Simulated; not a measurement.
# C2H10AlNO: two geometries relaxed, part 2 of 3

Aim: relax the geometries before and after the reaction (exchange4), and see whether they are two minima and how far apart in energy. Meant to form: Al1–O7, H6–N2; to break: Al1–N2, H6–O7. The start is a guess near the saddle point, from which both ends are pulled out.

RKS PBE0-D4/6-31G. Earlier steps stand in the parts before.

## 4. More of the same log: end point A relaxed

Output, continued:

```text
relax step  17: F+E_penalty+E_count = -12360.25035321 eV  Δ(F+E_penalty+E_count) = -1.979e-2 eV  max|allowed force component| = 4.940e-1 eV/Å  Δτ_max = 0.1948 Å  (26 SCF iters, accepted)
these checks for a lower state are left out or cut short: starts, cluster_reference, orbital_swaps, neighbouring_geometries, increment
1004 factors; integrals over basis functions are off by at most 1.6e-4 eV
mean field -12360.03615811 eV, -454.2229508771 hartree, gradient 8.6e-6 eV, S^2 0.000000; 0 other end points of the search recorded, 0 dependent functions left out
the calculation of the forces begins
reference -12360.03619054 eV, -454.2229520689 hartree; 25, 25 occupied and 44, 44 virtual orbitals, 1004 factors
relax step  18: F+E_penalty+E_count = -12360.25731634 eV  Δ(F+E_penalty+E_count) = -6.963e-3 eV  max|allowed force component| = 2.161e-1 eV/Å  Δτ_max = 0.0731 Å  (26 SCF iters, accepted)
these checks for a lower state are left out or cut short: starts, cluster_reference, orbital_swaps, neighbouring_geometries, increment
1004 factors; integrals over basis functions are off by at most 1.6e-4 eV
mean field -12360.03748876 eV, -454.2229997777 hartree, gradient 9.2e-6 eV, S^2 0.000000; 0 other end points of the search recorded, 0 dependent functions left out
the calculation of the forces begins
reference -12360.03752099 eV, -454.2230009619 hartree; 25, 25 occupied and 44, 44 virtual orbitals, 1004 factors
relax step  19: F+E_penalty+E_count = -12360.26013904 eV  Δ(F+E_penalty+E_count) = -2.823e-3 eV  max|allowed force component| = 1.476e-1 eV/Å  Δτ_max = 0.1217 Å  (26 SCF iters, accepted)
these checks for a lower state are left out or cut short: starts, cluster_reference, orbital_swaps, neighbouring_geometries, increment
1004 factors; integrals over basis functions are off by at most 1.6e-4 eV
mean field -12360.04250924 eV, -454.2231842770 hartree, gradient 7.9e-6 eV, S^2 0.000000; 0 other end points of the search recorded, 0 dependent functions left out
the calculation of the forces begins
reference -12360.04254155 eV, -454.2231854641 hartree; 25, 25 occupied and 44, 44 virtual orbitals, 1004 factors
relax step  20: F+E_penalty+E_count = -12360.26431690 eV  Δ(F+E_penalty+E_count) = -4.178e-3 eV  max|allowed force component| = 1.020e-1 eV/Å  Δτ_max = 0.0626 Å  (26 SCF iters, accepted)
these checks for a lower state are left out or cut short: starts, cluster_reference, orbital_swaps, neighbouring_geometries, increment
1004 factors; integrals over basis functions are off by at most 1.6e-4 eV
mean field -12360.04468122 eV, -454.2232640955 hartree, gradient 8.0e-6 eV, S^2 0.000000; 0 other end points of the search recorded, 0 dependent functions left out
the calculation of the forces begins
reference -12360.04471353 eV, -454.2232652831 hartree; 25, 25 occupied and 44, 44 virtual orbitals, 1004 factors
relax step  21: F+E_penalty+E_count = -12360.26618444 eV  Δ(F+E_penalty+E_count) = -1.868e-3 eV  max|allowed force component| = 8.080e-2 eV/Å  Δτ_max = 0.0748 Å  (26 SCF iters, accepted)
these checks for a lower state are left out or cut short: starts, cluster_reference, orbital_swaps, neighbouring_geometries, increment
1004 factors; integrals over basis functions are off by at most 1.6e-4 eV
mean field evaluation 160: about -12360.0555 eV, gradient 1.6e-2 eV
mean field -12360.04632471 eV, -454.2233244928 hartree, gradient 8.1e-6 eV, S^2 0.000000; 0 other end points of the search recorded, 0 dependent functions left out
the calculation of the forces begins
reference -12360.04635706 eV, -454.2233256815 hartree; 25, 25 occupied and 44, 44 virtual orbitals, 1004 factors
relax step  22: F+E_penalty+E_count = -12360.26771832 eV  Δ(F+E_penalty+E_count) = -1.534e-3 eV  max|allowed force component| = 1.345e-1 eV/Å  Δτ_max = 0.0699 Å  (26 SCF iters, accepted)
these checks for a lower state are left out or cut short: starts, cluster_reference, orbital_swaps, neighbouring_geometries, increment
1004 factors; integrals over basis functions are off by at most 1.6e-4 eV
mean field -12360.04799390 eV, -454.2233858344 hartree, gradient 8.1e-6 eV, S^2 0.000000; 0 other end points of the search recorded, 0 dependent functions left out
the calculation of the forces begins
reference -12360.04802625 eV, -454.2233870232 hartree; 25, 25 occupied and 44, 44 virtual orbitals, 1004 factors
relax step  23: F+E_penalty+E_count = -12360.26952088 eV  Δ(F+E_penalty+E_count) = -1.803e-3 eV  max|allowed force component| = 1.197e-1 eV/Å  Δτ_max = 0.0524 Å  (26 SCF iters, accepted)
these checks for a lower state are left out or cut short: starts, cluster_reference, orbital_swaps, neighbouring_geometries, increment
1004 factors; integrals over basis functions are off by at most 1.6e-4 eV
mean field -12360.04923057 eV, -454.2234312813 hartree, gradient 8.6e-6 eV, S^2 0.000000; 0 other end points of the search recorded, 0 dependent functions left out
the calculation of the forces begins
reference -12360.04926294 eV, -454.2234324706 hartree; 25, 25 occupied and 44, 44 virtual orbitals, 1004 factors
relax step  24: F+E_penalty+E_count = -12360.27093039 eV  Δ(F+E_penalty+E_count) = -1.410e-3 eV  max|allowed force component| = 1.385e-1 eV/Å  Δτ_max = 0.0805 Å  (26 SCF iters, accepted)
these checks for a lower state are left out or cut short: starts, cluster_reference, orbital_swaps, neighbouring_geometries, increment
1004 factors; integrals over basis functions are off by at most 1.6e-4 eV
mean field -12360.05001334 eV, -454.2234600474 hartree, gradient 8.4e-6 eV, S^2 0.000000; 0 other end points of the search recorded, 0 dependent functions left out
the calculation of the forces begins
reference -12360.05004583 eV, -454.2234612414 hartree; 25, 25 occupied and 44, 44 virtual orbitals, 1004 factors
relax step  25: F+E_penalty+E_count = -12360.27149781 eV  Δ(F+E_penalty+E_count) = -5.674e-4 eV  max|allowed force component| = 1.570e-1 eV/Å  Δτ_max = 0.0716 Å  (26 SCF iters, accepted)
these checks for a lower state are left out or cut short: starts, cluster_reference, orbital_swaps, neighbouring_geometries, increment
1004 factors; integrals over basis functions are off by at most 1.6e-4 eV
mean field evaluation 192: about -12360.0504 eV, gradient 8.5e-6 eV
mean field -12360.05040847 eV, -454.2234745681 hartree, gradient 8.3e-6 eV, S^2 0.000000; 0 other end points of the search recorded, 0 dependent functions left out
the calculation of the forces begins
reference -12360.05044100 eV, -454.2234757636 hartree; 25, 25 occupied and 44, 44 virtual orbitals, 1004 factors
relax step  26: F+E_penalty+E_count = -12360.27199553 eV  Δ(F+E_penalty+E_count) = -4.977e-4 eV  max|allowed force component| = 1.251e-1 eV/Å  Δτ_max = 0.0348 Å  (27 SCF iters, accepted)
these checks for a lower state are left out or cut short: starts, cluster_reference, orbital_swaps, neighbouring_geometries, increment
1004 factors; integrals over basis functions are off by at most 1.6e-4 eV
mean field -12360.05250705 eV, -454.2235516894 hartree, gradient 8.3e-6 eV, S^2 0.000000; 0 other end points of the search recorded, 0 dependent functions left out
the calculation of the forces begins
reference -12360.05253957 eV, -454.2235528848 hartree; 25, 25 occupied and 44, 44 virtual orbitals, 1004 factors
relax step  27: F+E_penalty+E_count = -12360.27417255 eV  Δ(F+E_penalty+E_count) = -2.177e-3 eV  max|allowed force component| = 4.918e-2 eV/Å  Δτ_max = 0.0233 Å  (27 SCF iters, accepted)
these checks for a lower state are left out or cut short: starts, cluster_reference, orbital_swaps, neighbouring_geometries, increment
1004 factors; integrals over basis functions are off by at most 1.6e-4 eV
mean field -12360.05310209 eV, -454.2235735569 hartree, gradient 8.2e-6 eV, S^2 0.000000; 0 other end points of the search recorded, 0 dependent functions left out
the calculation of the forces begins
reference -12360.05313462 eV, -454.2235747525 hartree; 25, 25 occupied and 44, 44 virtual orbitals, 1004 factors
relax step  28: F+E_penalty+E_count = -12360.27469781 eV  Δ(F+E_penalty+E_count) = -5.253e-4 eV  max|allowed force component| = 1.204e-2 eV/Å  Δτ_max = 0.0188 Å  (27 SCF iters, accepted)
1004 factors; integrals over basis functions are off by at most 1.6e-4 eV
mean field -12360.05310209 eV, -454.2235735569 hartree, gradient 8.2e-6 eV, S^2 0.000000; 1 other end points of the search recorded, 0 dependent functions left out
the calculation of the forces begins
reference -12360.05313462 eV, -454.2235747525 hartree; 25, 25 occupied and 44, 44 virtual orbitals, 1004 factors
Total energy: -12360.27473035 eV, -454.2317182451 hartree
Atom 0 at    -0.705203     0.809313     0.474874 Å, force     0.012042     0.001698    -0.000864 eV/Å
Atom 1 at    -0.581275    -0.314710    -1.217198 Å, force    -0.002119    -0.007002     0.007092 eV/Å
Atom 2 at     0.105926     0.302294    -2.373851 Å, force     0.003515     0.003148    -0.000934 eV/Å
Atom 3 at     0.038307     2.202795     0.102740 Å, force    -0.003209     0.000448     0.002271 eV/Å
Atom 4 at    -2.282246     0.853553     0.858641 Å, force     0.002572    -0.003691     0.000540 eV/Å
Atom 5 at    -0.019897    -1.046176    -0.762372 Å, force    -0.000640     0.003320    -0.007217 eV/Å
Atom 6 at     0.287177    -0.474437     1.228496 Å, force     0.001939     0.006016    -0.005920 eV/Å
Atom 7 at     0.831998    -0.707664     2.515013 Å, force    -0.008624    -0.001679     0.004301 eV/Å
Atom 8 at    -1.491614    -0.693318    -1.469960 Å, force    -0.001126    -0.002621    -0.002400 eV/Å
Atom 9 at    -0.490273     1.137085    -2.746163 Å, force    -0.000437    -0.000022     0.000915 eV/Å
Atom 10 at     1.066643     0.697658    -2.040438 Å, force    -0.002360     0.000826     0.001029 eV/Å
Atom 11 at     0.270080    -0.414915    -3.184091 Å, force    -0.001379    -0.001074     0.001448 eV/Å
Atom 12 at     1.466075     0.124588     2.856338 Å, force     0.001705     0.002207    -0.004209 eV/Å
Atom 13 at     0.048441    -0.866956     3.270877 Å, force     0.000585     0.001446     0.004076 eV/Å
Atom 14 at     1.455761    -1.609009     2.487193 Å, force    -0.002464    -0.003021    -0.000129 eV/Å
Dipole moment:     0.068622    -0.410184    -0.734228 e Å
```

Run time: 2.1 min. Hardware: 1 thread of Arm Neoverse V2, shared host; peak memory 0.17 GiB.

Relaxation path:

```csv
step,energy from step 1 (eV),largest force component (eV/Å)
1,0.0000,1.1430
2,-0.1747,0.4356
3,-0.3364,0.5069
4,-0.5444,0.4461
5,-0.6796,0.5465
6,-0.7570,0.8875
7,-0.8201,0.4541
8,-0.8459,0.7458
9,-0.8687,0.4450
10,-0.9439,1.1900
11,-1.2080,1.9542
12x,-1.1286,4.6433
13,-1.4098,1.0210
14,-1.5162,0.2336
15,-1.5863,0.3270
16,-1.6315,0.3640
17,-1.6512,0.4940
18,-1.6582,0.2161
19,-1.6610,0.1476
20,-1.6652,0.1020
21,-1.6671,0.0808
22,-1.6686,0.1345
23,-1.6704,0.1197
24,-1.6718,0.1385
25,-1.6724,0.1570
26,-1.6729,0.1251
27,-1.6751,0.0492
28,-1.6756,0.0120
```

Step 1 is the start. 1 step was tried and not accepted (marked x).

After: Bond lengths: Al1–N2 2.035 Å, N2–C3 1.480 Å, Al1–H4 1.623 Å, Al1–H5 1.624 Å, N2–H6 1.028 Å, Al1–O7 1.789 Å, O7–C8 1.416 Å, N2–H9 1.018 Å, C3–H10 1.091 Å, C3–H11 1.091 Å, C3–H12 1.094 Å, C8–H13 1.101 Å, C8–H14 1.100 Å, C8–H15 1.096 Å. Angles (14 of 25 angles, heavy atoms first): Al1–N2–C3 116.6°, N2–Al1–O7 85.4°, Al1–O7–C8 135.6°, Al1–N2–H6 93.3°, Al1–N2–H9 110.9°, C3–N2–H6 112.9°, C3–N2–H9 112.1°, N2–Al1–H4 104.8°, N2–Al1–H5 105.7°, H4–Al1–O7 117.3°, H5–Al1–O7 117.3°, N2–C3–H10 109.4°, N2–C3–H11 108.7°, N2–C3–H12 112.0°.

Pairs that crossed the distance rule for bonds on the way: came closer Al1–O7, N2–H6; moved apart H6–O7.

## 5. Pulling towards end B

Springs on the bonds that form and break draw the guess towards this end; the thresholds are loose.

input.yaml

```yaml
crystal:
  periodic: [false, false, false]
  atoms:
    - { symbol: Al, position_ang: [-0.9441, 1.5127, 0.4158] }
    - { symbol: "N", position_ang: [-0.7185, -0.1189, -1.0996] }
    - { symbol: C, position_ang: [0.1589, 0.0143, -2.2488] }
    - { symbol: H, position_ang: [-0.0468, 2.7279, 0.1221] }
    - { symbol: H, position_ang: [-2.3301, 1.6883, 1.0595] }
    - { symbol: H, position_ang: [-0.0636, -0.3966, 0.0371] }
    - { symbol: O, position_ang: [0.2164, -0.1254, 1.2581] }
    - { symbol: C, position_ang: [0.8524, -0.9806, 2.1525] }
    - { symbol: H, position_ang: [-1.387, -0.8693, -1.2333] }
    - { symbol: H, position_ang: [-0.4136, 0.154, -3.1724] }
    - { symbol: H, position_ang: [0.7925, 0.8916, -2.1061] }
    - { symbol: H, position_ang: [0.805, -0.8626, -2.377] }
    - { symbol: H, position_ang: [0.9951, -0.4789, 3.1144] }
    - { symbol: H, position_ang: [0.2498, -1.8819, 2.3158] }
    - { symbol: H, position_ang: [1.8335, -1.2745, 1.762] }
basis:
  gaussian: { orbitals: "6-31G" }
hamiltonian:
  xc: pbe0
  dispersion: d4
relax:
  f_tol: 0.15
  max_steps: 25
  restrain:
    - { distance: [0, 6], at: 1.87, k: 30.0 }
    - { distance: [5, 1], at: 1.02, k: 30.0 }
    - { distance: [0, 1], at: 3.22, k: 30.0 }
    - { distance: [5, 6], at: 2.27, k: 30.0 }
```

Started as:

```sh
> dft run input.yaml --threads 1 --pin off --max-ram 2048MiB --backend cpu --events-out ev --progress --plain --runs-dir out
```

The log of the run, shortened:

```text
Warning: RAYON_NUM_THREADS=1 ignored (pool sized by the plan → 1); use --threads N
[...]
[... 1 set-up line as earlier in the session ...]
[...]
1006 factors; integrals over basis functions are off by at most 1.7e-4 eV
[...]
mean field -12358.35373686 eV, -454.1611230367 hartree, gradient 6.8e-5 eV, S^2 0.000000; 0 other end points of the search recorded, 0 dependent functions left out
[...]
reference -12358.35377023 eV, -454.1611242631 hartree; 25, 25 occupied and 44, 44 virtual orbitals, 1006 factors
[...]
  distance Al 0 - O 6 = 1.8211 Å
  distance H 5 - N 1 = 1.0160 Å
  distance Al 0 - N 1 = 3.1987 Å
  distance H 5 - O 6 = 2.2699 Å
[...]
1006 factors; integrals over basis functions are off by at most 1.6e-4 eV
mean field -12358.76315859 eV, -454.1761690078 hartree, gradient 8.0e-6 eV, S^2 0.000000; 0 other end points of the search recorded, 0 dependent functions left out
[...]
reference -12358.76319175 eV, -454.1761702264 hartree; 25, 25 occupied and 44, 44 virtual orbitals, 1006 factors
```

## 6. The log goes on: pulled along the bonds that form and break, towards end B

The log, continued:

```text
relax step  10: F+E_penalty+E_count = -12358.95945597 eV  Δ(F+E_penalty+E_count) = +1.617e-2 eV  max|allowed force component| = 1.304e0 eV/Å  E_restraint = 0.02461843 eV  max|allowed force component, restraints' pulls added| = 5.488e-1 eV/Å  Δτ_max = 0.1920 Å  (27 SCF iters, accepted)
  distance Al 0 - O 6 = 1.8367 Å
  distance H 5 - N 1 = 1.0199 Å
  distance Al 0 - N 1 = 3.1970 Å
  distance H 5 - O 6 = 2.2723 Å
these checks for a lower state are left out or cut short: starts, cluster_reference, orbital_swaps, neighbouring_geometries, increment
1006 factors; integrals over basis functions are off by at most 1.5e-4 eV
mean field -12358.81667454 eV, -454.1781356825 hartree, gradient 1.6e-5 eV, S^2 0.000000; 0 other end points of the search recorded, 0 dependent functions left out
the calculation of the forces begins
reference -12358.81670702 eV, -454.1781368760 hartree; 25, 25 occupied and 44, 44 virtual orbitals, 1006 factors
relax step  11: F+E_penalty+E_count = -12359.01501328 eV  Δ(F+E_penalty+E_count) = -5.556e-2 eV  max|allowed force component| = 1.282e0 eV/Å  E_restraint = 0.03690893 eV  max|allowed force component, restraints' pulls added| = 1.966e-1 eV/Å  Δτ_max = 0.2000 Å  (26 SCF iters, accepted)
  distance Al 0 - O 6 = 1.8262 Å
  distance H 5 - N 1 = 1.0157 Å
  distance Al 0 - N 1 = 3.1972 Å
  distance H 5 - O 6 = 2.2709 Å
these checks for a lower state are left out or cut short: starts, cluster_reference, orbital_swaps, neighbouring_geometries, increment
1006 factors; integrals over basis functions are off by at most 1.6e-4 eV
mean field -12358.82283175 eV, -454.1783619558 hartree, gradient 1.7e-5 eV, S^2 0.000000; 0 other end points of the search recorded, 0 dependent functions left out
the calculation of the forces begins
reference -12358.82286432 eV, -454.1783631526 hartree; 25, 25 occupied and 44, 44 virtual orbitals, 1006 factors
relax step  12: F+E_penalty+E_count = -12359.02097603 eV  Δ(F+E_penalty+E_count) = -5.963e-3 eV  max|allowed force component| = 1.361e0 eV/Å  E_restraint = 0.03403535 eV  max|allowed force component, restraints' pulls added| = 1.645e-1 eV/Å  Δτ_max = 0.1221 Å  (26 SCF iters, accepted)
  distance Al 0 - O 6 = 1.8283 Å
  distance H 5 - N 1 = 1.0168 Å
  distance Al 0 - N 1 = 3.1972 Å
  distance H 5 - O 6 = 2.2712 Å
these checks for a lower state are left out or cut short: starts, cluster_reference, orbital_swaps, neighbouring_geometries, increment
1006 factors; integrals over basis functions are off by at most 1.6e-4 eV
mean field evaluation 96: about -12358.8272 eV, gradient 1.5e-1 eV
mean field -12358.81410151 eV, -454.1780411254 hartree, gradient 1.8e-5 eV, S^2 0.000000; 0 other end points of the search recorded, 0 dependent functions left out
the calculation of the forces begins
reference -12358.81413415 eV, -454.1780423249 hartree; 25, 25 occupied and 44, 44 virtual orbitals, 1006 factors
relax step  13: F+E_penalty+E_count = -12359.01129881 eV  Δ(F+E_penalty+E_count) = +9.677e-3 eV  max|allowed force component| = 1.298e0 eV/Å  E_restraint = 0.03371751 eV  max|allowed force component, restraints' pulls added| = 4.173e-1 eV/Å  Δτ_max = 0.1948 Å  (25 SCF iters, rejected (line search))
  distance Al 0 - O 6 = 1.8286 Å
  distance H 5 - N 1 = 1.0229 Å
  distance Al 0 - N 1 = 3.1985 Å
  distance H 5 - O 6 = 2.2781 Å
these checks for a lower state are left out or cut short: starts, cluster_reference, orbital_swaps, neighbouring_geometries, increment
1006 factors; integrals over basis functions are off by at most 1.5e-4 eV
mean field -12358.82956828 eV, -454.1786095188 hartree, gradient 2.0e-5 eV, S^2 0.000000; 0 other end points of the search recorded, 0 dependent functions left out
the calculation of the forces begins
reference -12358.82960089 eV, -454.1786107170 hartree; 25, 25 occupied and 44, 44 virtual orbitals, 1006 factors
relax step  14: F+E_penalty+E_count = -12359.02753821 eV  Δ(F+E_penalty+E_count) = -6.562e-3 eV  max|allowed force component| = 1.323e0 eV/Å  E_restraint = 0.03547693 eV  max|allowed force component, restraints' pulls added| = 1.855e-2 eV/Å  Δτ_max = 0.0974 Å  (25 SCF iters, accepted)
  distance Al 0 - O 6 = 1.8270 Å
  distance H 5 - N 1 = 1.0177 Å
  distance Al 0 - N 1 = 3.1974 Å
  distance H 5 - O 6 = 2.2715 Å
these checks for a lower state are left out or cut short: starts, cluster_reference, orbital_swaps, neighbouring_geometries, increment
1006 factors; integrals over basis functions are off by at most 1.6e-4 eV
mean field -12358.83219964 eV, -454.1787062194 hartree, gradient 2.0e-5 eV, S^2 0.000000; 0 other end points of the search recorded, 0 dependent functions left out
the calculation of the forces begins
reference -12358.83223228 eV, -454.1787074189 hartree; 25, 25 occupied and 44, 44 virtual orbitals, 1006 factors
relax step  15: F+E_penalty+E_count = -12359.02964807 eV  Δ(F+E_penalty+E_count) = -2.110e-3 eV  max|allowed force component| = 1.301e0 eV/Å  E_restraint = 0.03536731 eV  max|allowed force component, restraints' pulls added| = 1.354e-1 eV/Å  Δτ_max = 0.0975 Å  (25 SCF iters, accepted)
  distance Al 0 - O 6 = 1.8269 Å
  distance H 5 - N 1 = 1.0185 Å
  distance Al 0 - N 1 = 3.1978 Å
  distance H 5 - O 6 = 2.2728 Å
1006 factors; integrals over basis functions are off by at most 1.6e-4 eV
mean field evaluation 128: about -12358.8322 eV, gradient 6.3e-4 eV
mean field -12358.83219964 eV, -454.1787062194 hartree, gradient 2.0e-5 eV, S^2 0.000000; 1 other end points of the search recorded, 0 dependent functions left out
the calculation of the forces begins
reference -12358.83223228 eV, -454.1787074189 hartree; 25, 25 occupied and 44, 44 virtual orbitals, 1006 factors
Total energy: -12359.02968071 eV, -454.1859635150 hartree
Atom 0 at    -0.655257     1.544374     1.062146 Å, force     0.930590    -1.300843    -0.249646 eV/Å
Atom 1 at    -0.415032    -0.526204    -1.362961 Å, force     0.009569     0.404387     0.608519 eV/Å
Atom 2 at     0.130907    -0.035093    -2.619619 Å, force    -0.007930     0.031109    -0.018840 eV/Å
Atom 3 at    -0.158375     2.801117     0.210876 Å, force     0.006625    -0.001776     0.006782 eV/Å
Atom 4 at    -2.087279     1.354334     1.768260 Å, force     0.005858    -0.000900     0.004967 eV/Å
Atom 5 at     0.251214    -0.630510    -0.599650 Å, force    -0.073324    -0.019213    -0.132908 eV/Å
Atom 6 at     0.630073     0.301767     1.438277 Å, force    -0.899179     0.883475    -0.236927 eV/Å
Atom 7 at     0.627920    -0.749793     2.405409 Å, force     0.015956    -0.095717     0.051272 eV/Å
Atom 8 at    -1.067430    -1.295193    -1.434739 Å, force     0.039682     0.041892     0.003064 eV/Å
Atom 9 at    -0.682530     0.279129    -3.283466 Å, force     0.050468    -0.020550     0.032014 eV/Å
Atom 10 at     0.749269     0.846953    -2.421972 Å, force    -0.040467    -0.050553    -0.014215 eV/Å
Atom 11 at     0.750358    -0.768176    -3.163298 Å, force    -0.014542     0.025671     0.001608 eV/Å
Atom 12 at     1.048085    -0.401241     3.362082 Å, force    -0.049243    -0.060193    -0.109432 eV/Å
Atom 13 at    -0.383237    -1.149609     2.600007 Å, force     0.135389     0.047670    -0.010033 eV/Å
Atom 14 at     1.261215    -1.571756     2.038747 Å, force    -0.109451     0.115541     0.063775 eV/Å
Dipole moment:    -0.100209    -0.333432    -0.068833 e Å
```

Run time: 68 s. Hardware: 1 thread of Arm Neoverse V2, shared host; peak memory 0.17 GiB.

Relaxation path:

```csv
step,energy from step 1 (eV),largest force component (eV/Å)
1,0.0000,3.1767
2,0.2755,5.3895
3,0.3349,3.8489
4,0.3390,2.9334
5,-0.1705,2.1508
6,-0.3047,1.7895
7,-0.3158,2.0443
8,-0.3827,1.5673
9,-0.4078,1.3837
10,-0.3917,1.3038
11,-0.4472,1.2819
12,-0.4532,1.3609
13x,-0.4435,1.2976
14,-0.4598,1.3230
15,-0.4619,1.3008
```

Step 1 is the start. 1 step was tried and not accepted (marked x). Energies and forces in the table leave out the springs, which the log lists apart; the run stops on the force with the springs' pull added.

After: Bond lengths: N2–C3 1.455 Å, Al1–H4 1.597 Å, Al1–H5 1.608 Å, N2–H6 1.019 Å, Al1–O7 1.827 Å, O7–C8 1.429 Å, N2–H9 1.011 Å, C3–H10 1.096 Å, C3–H11 1.095 Å, C3–H12 1.103 Å, C8–H13 1.101 Å, C8–H14 1.105 Å, C8–H15 1.101 Å. Angles (14 of 19 angles, heavy atoms first): Al1–O7–C8 129.7°, N2–C3–H10 110.0°, N2–C3–H11 109.1°, N2–C3–H12 114.3°, C3–N2–H6 115.9°, C3–N2–H9 115.9°, H4–Al1–O7 115.2°, H5–Al1–O7 117.1°, O7–C8–H13 110.8°, O7–C8–H14 112.8°, O7–C8–H15 108.9°, H10–C3–H11 107.3°, H10–C3–H12 108.0°, H11–C3–H12 107.9°.

Pairs that crossed the distance rule for bonds on the way: came closer N2–H6; moved apart Al1–N2.

(Part 2 of 3 ends here.)
